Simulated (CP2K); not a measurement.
Runs of CP2K 2026.2 on GaF. The structure is cubic, space group F-43m (No. 216). Conventional cell: a = 5.692 Å, b = 5.692 Å, c = 5.692 Å, α = 90.00°, β = 90.00°, γ = 90.00°. Ga (site symmetry -43m) is surrounded by 4 F at 2.46 Å. F (site symmetry -43m) is surrounded by 4 Ga at 2.46 Å. The cell was built by a generator and needn't be a form met in nature.

```csv
level,cutoff radius of the dispersion sum (A),gap on the mesh (eV),pressure (GPa),relaxed volume (Å³/atom)
PBE+D4,20,2.15,0.0,(b)
PBE+D3(BJ),20,2.48,0.0,24.17
PBE+D3,20,2.49,0.0,(a)
PBE,-,2.31,0.0,23.13
PBE+D2,20,2.04,0.0,21.67
```

Alike in all rows: task relaxation of cell and atoms; potentials or basis POTENTIAL_UZH Ga GTH-PBE-q13, F GTH-PBE-q7; DZVP-MOLOPT-PBE-GTH basis; no spin polarisation; cell relaxed; k mesh 6 × 6 × 6; smearing fermi-dirac 0.05 eV.

Task: Estimate the missing entries.

Result: (a) 24.22; (b) 22.25.

Caveats: the basis of atomic orbitals isn't converged, which shifts pressures, moduli and gaps; the run breaks the cell's symmetry a little (some runs).

A k mesh can miss the band edges, and the runs leave out spin-orbit coupling on Ga.

Wall-clock times with 2 atoms in the input: PBE cell relaxation, 64 s; PBE+D2 cell relaxation, 2 min; PBE+D4 cell relaxation, 2.1 min; PBE+D3 cell relaxation, 2.6 min; PBE+D3(BJ) cell relaxation, 2.7 min. They ran on one thread of Arm Neoverse V2. Each time covers all that its run computed. The hosts were shared, so the times are rough.
